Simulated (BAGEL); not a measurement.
**BHOF2 (difluorohydroxyborane): HF/def2-SVPD (density fitting with cc-pvqz-jkfit)**

What is the vertical ionisation energy of BHOF2 (difluorohydroxyborane) at HF/def2-SVPD (density fitting with cc-pvqz-jkfit)? 

Program for the calculation: BAGEL 1.2.2.

2 further runs of the same task are left out: 2 set aside as unsound or not needed.

## Step 1: The system as given

BHOF2 has 5 atoms, charge 0, and is taken as a singlet. As SMILES, `OB(F)F`. The coordinates come from a PBE0-D4/def2-TZVP relaxation.

Bond lengths: O1–B2 1.345 Å, B2–F3 1.317 Å, B2–F4 1.327 Å, O1–H5 0.960 Å. Angles: O1–B2–F3 119.5°, O1–B2–F4 122.2°, F3–B2–F4 118.3°, B2–O1–H5 113.5°.

## Step 2: The energy at HF/def2-SVPD (density fitting with cc-pvqz-jkfit)

Input file job.json:

```json
{ "bagel": [

{
  "title": "molecule",
  "basis": "def2-svpd.json",
  "df_basis": "cc-pvqz-jkfit",
  "angstrom": true,
  "geometry": [
    { "atom": "O", "xyz": [    0.038630,    1.000750,    0.174310 ] },
    { "atom": "B", "xyz": [    0.105760,   -0.342460,    0.137210 ] },
    { "atom": "F", "xyz": [    0.731030,   -0.986880,    1.100700 ] },
    { "atom": "F", "xyz": [   -0.439530,   -1.051930,   -0.843330 ] },
    { "atom": "H", "xyz": [   -0.435890,    1.380520,   -0.568880 ] }
  ]
},
{ "title": "hf" },
{ "title": "print", "file": "orbitals.molden", "orbitals": true }

]}
```

The basis set def2-SVPD is read from a file made from the Basis Set Exchange's data (not shown).

Started as:

```
$ BAGEL_NUM_THREADS=1 BAGEL job.json > job.out
```

The program printed:

```text
* using 1 threads per process

  ===============================================================
  ===============================================================

  *** Geometry ***

  { "atom" : "O", "xyz" : [      0.073000,      1.891143,      0.329398 ] },
  { "atom" : "B", "xyz" : [      0.199857,     -0.647156,      0.259289 ] },
  { "atom" : "F", "xyz" : [      1.381446,     -1.864933,      2.080022 ] },
  { "atom" : "F", "xyz" : [     -0.830591,     -1.987860,     -1.593663 ] },
  { "atom" : "H", "xyz" : [     -0.823713,      2.608805,     -1.075027 ] },

  Number of auxiliary basis functions:      475

  Since a DF basis is specified, we compute 2- and 3-index integrals:
    o Being stored without compression. Storage requirement is 0.036 GB

  Number of basis functions:       97
  Number of electrons      :       32

    * METHOD: MOLECULE                             0.18

  *** RHF ***

  === Nuclear Repulsion ===
   112.7255987173

      * DIIS with orbital gradients will be used.

  === RHF iteration (def2-svpd.json) ===
      0       -298.65298875          0.02519419           0.05
      1       -298.86985445          0.01718637           0.05
      2       -298.97509670          0.00145968           0.05
      3       -298.97608305          0.00020463           0.05
      4       -298.97610458          0.00007190           0.05
      5       -298.97610747          0.00002544           0.05
      6       -298.97610780          0.00000910           0.05
      7       -298.97610785          0.00000160           0.05
      8       -298.97610785          0.00000037           0.05
      9       -298.97610785          0.00000016           0.05
     10       -298.97610785          0.00000006           0.05
     11       -298.97610785          0.00000001           0.05
     12       -298.97610785          0.00000000           0.05
    * SCF iteration converged.

    * Permanent dipole moment:
           (    0.356390,    -0.519916,     0.532267) a.u.

    * METHOD: HF                                   0.80

    * METHOD: PRINT                                0.01

  ===============================================================
```

It took 1.2 s on 1 thread of Arm Neoverse V2, shared host.

## Step 3: The doublet cation, same level

Input file hf.json:

```json
{ "bagel" : [

{
  "title" : "molecule",
  "basis" : "def2-svpd.json",
  "df_basis" : "cc-pvqz-jkfit",
  "angstrom" : true,
  "geometry" : [
    { "atom" : "O", "xyz" : [       0.038630,       1.000750,       0.174310 ] },
    { "atom" : "B", "xyz" : [       0.105760,      -0.342460,       0.137210 ] },
    { "atom" : "F", "xyz" : [       0.731030,      -0.986880,       1.100700 ] },
    { "atom" : "F", "xyz" : [      -0.439530,      -1.051930,      -0.843330 ] },
    { "atom" : "H", "xyz" : [      -0.435890,       1.380520,      -0.568880 ] }
  ]
},

{
  "title" : "uhf",
  "charge" : 1,
  "nopen" : 1
},

{
  "title" : "print",
  "file" : "orbitals.molden",
  "orbitals" : true
}

]}
```

The basis set def2-SVPD is read from a file made from the Basis Set Exchange's data (not shown).

Started as:

```
$ BAGEL_NUM_THREADS=1 BAGEL hf.json > hf.out
```

The program printed:

```text
* using 1 threads per process

  ===============================================================
  ===============================================================

  *** Geometry ***

  { "atom" : "O", "xyz" : [      0.073000,      1.891143,      0.329398 ] },
  { "atom" : "B", "xyz" : [      0.199857,     -0.647156,      0.259289 ] },
  { "atom" : "F", "xyz" : [      1.381446,     -1.864933,      2.080022 ] },
  { "atom" : "F", "xyz" : [     -0.830591,     -1.987860,     -1.593663 ] },
  { "atom" : "H", "xyz" : [     -0.823713,      2.608805,     -1.075027 ] },

  Number of auxiliary basis functions:      475

  Since a DF basis is specified, we compute 2- and 3-index integrals:
    o Being stored without compression. Storage requirement is 0.036 GB

  Number of basis functions:       97
  Number of electrons      :       32

    * METHOD: MOLECULE                             0.18

  *** Open-shell HF ***

  === Nuclear Repulsion ===
   112.7255987173

      * DIIS with orbital gradients will be used.

  === UHF iteration (def2-svpd.json) ===
      0       -298.22997049          0.04649320           0.11
      1       -298.40389298          0.03315770           0.11
      2       -298.46530946          0.02005057           0.11
      3       -298.50697749          0.00106314           0.11
      4       -298.50734136          0.00022344           0.10
      5       -298.50737674          0.00008875           0.10
      6       -298.50738582          0.00002298           0.10
      7       -298.50738742          0.00000804           0.10
      8       -298.50738790          0.00000345           0.11
      9       -298.50738801          0.00000147           0.11
     10       -298.50738804          0.00000067           0.11
     11       -298.50738805          0.00000031           0.11
     12       -298.50738805          0.00000016           0.11
     13       -298.50738805          0.00000005           0.10
     14       -298.50738805          0.00000002           0.11
     15       -298.50738805          0.00000001           0.11
     16       -298.50738805          0.00000001           0.10
    * SCF iteration converged.

    * S^2 (UHF) is 0.7562

    * Permanent dipole moment:
           (    0.515248,    -2.314013,     0.597167) a.u.

    * METHOD: UHF                                  1.91

    * METHOD: PRINT                                0.01

  ===============================================================
```

It took 2.3 s on 1 thread of Arm Neoverse V2, shared host.

## Step 4: Outcome

At HF/def2-SVPD (density fitting with cc-pvqz-jkfit):

```
                                          quantity          value
                       singlet BHOF2: total energy  -298.97611 Eh
                      singlet BHOF2: dipole moment         2.10 D
                        singlet BHOF2: HOMO energy      -15.50 eV
                        singlet BHOF2: LUMO energy        1.64 eV
                      singlet BHOF2: HOMO–LUMO gap       17.14 eV
                      doublet cation: total energy  -298.50739 Eh
                              doublet cation: ⟨S²⟩          0.756
vertical ionisation energy (to the doublet cation)      12.755 eV
```

In words: Removing an electron at fixed nuclei costs 12.75 eV (1231 kJ/mol). −ε(HOMO) before ionisation, 15.50 eV, is 2.75 eV above this ionisation energy.
